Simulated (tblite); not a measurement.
# [C4AuN4]− ([Au(CN)4]-): a chain of runs

Aim: energy and forces (GFN1-xTB), then energy and forces, then energy and forces of [C4AuN4]− ([Au(CN)4]-). The setting varied is the starting guess. Input form: an ASE script.

Program for the calculation: tblite 0.8.0.

6 further runs of the same task are left out: 6 set aside as unsound or not needed.

## 1. The molecule

The species is [C4AuN4]− (9 atoms), meant as a singlet with charge -1. As SMILES, `N#[C][Au-]([C]#N)([C]#N)[C]#N`. The shape comes from GFN2-xTB, which is rough for such elements, and wasn't checked as a minimum.

Bond lengths: Au1–C2 1.930 Å, C2–N3 1.149 Å, Au1–C4 1.930 Å, C4–N5 1.149 Å, Au1–C6 1.930 Å, C6–N7 1.149 Å, Au1–C8 1.930 Å, C8–N9 1.149 Å. Angles: Au1–C2–N3 180.0°, C2–Au1–C4 90.0°, C2–Au1–C6 180.0°, C2–Au1–C8 90.0°, C4–Au1–C6 90.0°, C4–Au1–C8 180.0°, C6–Au1–C8 90.0°, Au1–C4–N5 179.9°, Au1–C6–N7 180.0°, Au1–C8–N9 180.0°.

## 2. Energy and forces at GFN1-xTB (run 1)

xtb_job.py reads:

```python
import json
import numpy as np
from ase import Atom, Atoms
from tblite.ase import TBLite
from ase.units import Debye

molecule = Atoms([
    Atom("Au", (0.000060, -0.000180, -0.000370)),
    Atom("C", (1.929400, -0.001530, -0.030540)),
    Atom("N", (3.078100, -0.002040, -0.048780)),
    Atom("C", (0.001490, 1.929370, 0.010130)),
    Atom("N", (0.002630, 3.078210, 0.017490)),
    Atom("C", (-1.929310, 0.001550, 0.029280)),
    Atom("N", (-3.078090, 0.002960, 0.046010)),
    Atom("C", (-0.001500, -1.929750, -0.009260)),
    Atom("N", (-0.002780, -3.078590, -0.013960)),
])
start = molecule.get_positions()

molecule.calc = TBLite(method="GFN1-xTB", charge=-1, guess="sad")
print(f"Energy: {molecule.get_potential_energy():.6f} eV")
print(f"Dipole: {np.linalg.norm(molecule.get_dipole_moment()) / Debye:.4f} D")
for a, q in zip(molecule, molecule.get_charges()):
    print(f"{a.symbol}{a.index + 1} {q:+.4f}")
print("Forces (eV/angstrom):")
for a, F in zip(molecule, molecule.get_forces()):
    print(f"{a.symbol:<2} {F[0]:11.6f} {F[1]:11.6f} {F[2]:11.6f}")
json.dump(dict(energy=molecule.get_potential_energy(), forces=molecule.get_forces().tolist(), dipole=molecule.get_dipole_moment().tolist(), charges=molecule.get_charges().tolist(),
               symbols=molecule.get_chemical_symbols(), start=start.tolist(), final=molecule.positions.tolist()), open("results.json", "w"))
```

On the command line:

```bash
$ python xtb_job.py
```

Log:

```text
------------------------------------------------------------
  cycle        total energy    energy error   density error
------------------------------------------------------------
      1     -24.05887521379  -2.4486625E+01   8.9412417E-01
      2     -24.69197372746  -6.3309851E-01   7.0469287E-01
      3     -25.21724798969  -5.2527426E-01   3.0600438E-01
      4     -25.21981804819  -2.5700585E-03   7.2109772E-02
      5     -25.22455037724  -4.7323291E-03   1.3094023E-02
      6     -25.22494824237  -3.9786513E-04   1.0658415E-03
      7     -25.22494843087  -1.8850477E-07   5.3088143E-04
      8     -25.22494862561  -1.9473785E-07   1.4442803E-05
------------------------------------------------------------

 total:                                   0.017 sec
Energy: -686.405814 eV
Dipole: 0.0027 D
Au1 +0.4291
C2 +0.0207
N3 -0.3780
C4 +0.0207
N5 -0.3779
C6 +0.0207
N7 -0.3779
C8 +0.0207
N9 -0.3780
Forces (eV/angstrom):
Au   -0.000717   -0.000210    0.001481
C     0.268871    0.000169   -0.004291
N     0.595590   -0.000565   -0.009360
C     0.001063    0.271445    0.000743
N     0.000245    0.593114    0.003348
C    -0.275780   -0.000181    0.003767
N    -0.588240    0.000514    0.009109
C    -0.000710   -0.269258   -0.002260
N    -0.000324   -0.595027   -0.002535
```

Run time: 0.51 s. Hardware: 1 thread of Intel Xeon at 2.50GHz (Skylake/Cascade Lake), shared host.

## 3. Energy and forces at GFN1-xTB (run 2)

job.py reads:

```python
import json
import numpy as np
from ase import Atom, Atoms
from tblite.ase import TBLite
from ase.units import kcal, mol as mol_
from ase.units import Debye

mol = Atoms([
    Atom("Au", (0.000060, -0.000180, -0.000370)),
    Atom("C", (1.929400, -0.001530, -0.030540)),
    Atom("N", (3.078100, -0.002040, -0.048780)),
    Atom("C", (0.001490, 1.929370, 0.010130)),
    Atom("N", (0.002630, 3.078210, 0.017490)),
    Atom("C", (-1.929310, 0.001550, 0.029280)),
    Atom("N", (-3.078090, 0.002960, 0.046010)),
    Atom("C", (-0.001500, -1.929750, -0.009260)),
    Atom("N", (-0.002780, -3.078590, -0.013960)),
])
start = mol.get_positions()

mol.calc = TBLite(method="GFN1-xTB", charge=-1, guess="eeq")
print(f"Potential energy: {mol.get_potential_energy() / (kcal / mol_):.6f} kcal/mol")
print(f"Dipole: {np.linalg.norm(mol.get_dipole_moment()) / Debye:.4f} D")
print("Charges:", np.round(mol.get_charges(), 4))
print("Forces (eV/angstrom):")
for a, F in zip(mol, mol.get_forces()):
    print(f"{a.symbol:<2} {F[0]:11.6f} {F[1]:11.6f} {F[2]:11.6f}")
json.dump(dict(energy=mol.get_potential_energy(), forces=mol.get_forces().tolist(), dipole=mol.get_dipole_moment().tolist(), charges=mol.get_charges().tolist(),
               symbols=mol.get_chemical_symbols(), start=start.tolist(), final=mol.positions.tolist()), open("results.json", "w"))
```

On the command line:

```bash
$ python job.py
```

Log:

```text
------------------------------------------------------------
  cycle        total energy    energy error   density error
------------------------------------------------------------
      1     -25.21621212952  -2.5643962E+01   6.6011162E-01
      2     -25.22332359040  -7.1114609E-03   4.0190079E-01
      3     -25.21083643056   1.2487160E-02   7.0585558E-02
      4     -25.22459313295  -1.3756702E-02   1.6667602E-02
      5     -25.22494763359  -3.5450064E-04   2.1878867E-03
      6     -25.22494857169  -9.3809700E-07   2.9965149E-04
      7     -25.22494862576  -5.4070085E-08   4.1413725E-06
------------------------------------------------------------

 total:                                   0.015 sec
Potential energy: -15828.894241 kcal/mol
Dipole: 0.0027 D
Charges: [ 0.429   0.0207 -0.378   0.0207 -0.3779  0.0207 -0.378   0.0207 -0.378 ]
Forces (eV/angstrom):
Au   -0.000731   -0.000205    0.001481
C     0.268906    0.000169   -0.004292
N     0.595588   -0.000565   -0.009360
C     0.001062    0.271479    0.000743
N     0.000245    0.593102    0.003348
C    -0.275814   -0.000180    0.003767
N    -0.588222    0.000514    0.009109
C    -0.000711   -0.269292   -0.002260
N    -0.000324   -0.595021   -0.002535
```

Run time: 0.47 s. Hardware: 1 thread of Intel Xeon at 2.50GHz (Skylake/Cascade Lake), shared host.

## 4. Energy and forces at GFN1-xTB (run 3)

run.py reads:

```python
"""GFN1-xTB energy and gradient with ASE"""
import json
import numpy as np
from ase import Atoms
from tblite.ase import TBLite
from ase.units import kJ, mol as mol_
from ase.units import Debye

system = Atoms(
    symbols=["Au", "C", "N", "C", "N", "C", "N", "C", "N"],
    positions=[
        [0.000060, -0.000180, -0.000370],
        [1.929400, -0.001530, -0.030540],
        [3.078100, -0.002040, -0.048780],
        [0.001490, 1.929370, 0.010130],
        [0.002630, 3.078210, 0.017490],
        [-1.929310, 0.001550, 0.029280],
        [-3.078090, 0.002960, 0.046010],
        [-0.001500, -1.929750, -0.009260],
        [-0.002780, -3.078590, -0.013960],
    ],
)
start = system.get_positions()

system.calc = TBLite(method="GFN1-xTB", charge=-1, guess="eeqbc")
print(f"Energy: {system.get_potential_energy() / (kJ / mol_):.6f} kJ/mol")
print(f"Dipole: {np.linalg.norm(system.get_dipole_moment()) / Debye:.4f} D")
print("Charges:", np.round(system.get_charges(), 4))
print("Forces (eV/angstrom):")
for a, F in zip(system, system.get_forces()):
    print(f"{a.symbol:<2} {F[0]:11.6f} {F[1]:11.6f} {F[2]:11.6f}")
json.dump(dict(energy=system.get_potential_energy(), forces=system.get_forces().tolist(), dipole=system.get_dipole_moment().tolist(), charges=system.get_charges().tolist(),
               symbols=system.get_chemical_symbols(), start=start.tolist(), final=system.positions.tolist()), open("results.json", "w"))
```

On the command line:

```bash
$ python run.py
```

Log:

```text
------------------------------------------------------------
  cycle        total energy    energy error   density error
------------------------------------------------------------
      1     -25.03244324269  -2.5460193E+01   6.8660628E-01
      2     -25.12304297272  -9.0599730E-02   4.9171158E-01
      3     -25.18666572976  -6.3622757E-02   2.6951332E-01
      4     -25.22481436617  -3.8148636E-02   7.5032773E-03
      5     -25.22494800995  -1.3364378E-04   1.5819086E-03
      6     -25.22494826798  -2.5803720E-07   7.3979903E-04
      7     -25.22494862557  -3.5758596E-07   1.9206814E-05
------------------------------------------------------------

 total:                                   0.015 sec
Energy: -66228.093504 kJ/mol
Dipole: 0.0027 D
Charges: [ 0.4291  0.0207 -0.378   0.0207 -0.378   0.0207 -0.378   0.0207 -0.378 ]
Forces (eV/angstrom):
Au   -0.000736   -0.000203    0.001481
C     0.268875    0.000169   -0.004291
N     0.595594   -0.000565   -0.009360
C     0.001062    0.271448    0.000743
N     0.000244    0.593104    0.003348
C    -0.275784   -0.000180    0.003767
N    -0.588221    0.000514    0.009109
C    -0.000711   -0.269261   -0.002260
N    -0.000324   -0.595025   -0.002535
```

Run time: 0.49 s. Hardware: 1 thread of Intel Xeon at 2.50GHz (Skylake/Cascade Lake), shared host.

## 5. Outcome

```
                                 quantity         value
            run 1, GFN1-xTB: total energy  -25.22495 Eh
run 1, GFN1-xTB: largest force on an atom    0.596 eV/Å
```

What this shows: Mulliken charges (run 1, GFN1-xTB) run from -0.38 on N9 to +0.43 on Au1. The largest force (run 3, GFN1-xTB) is 0.60 eV/Å: the shape isn't a stationary point for this species at this level. The largest force (run 2, GFN1-xTB) is 0.60 eV/Å: the shape isn't a stationary point for this species at this level. The largest force (run 1, GFN1-xTB) is 0.60 eV/Å: the shape isn't a stationary point for this species at this level. Mulliken charges (run 2, GFN1-xTB) run from -0.38 on N9 to +0.43 on Au1.
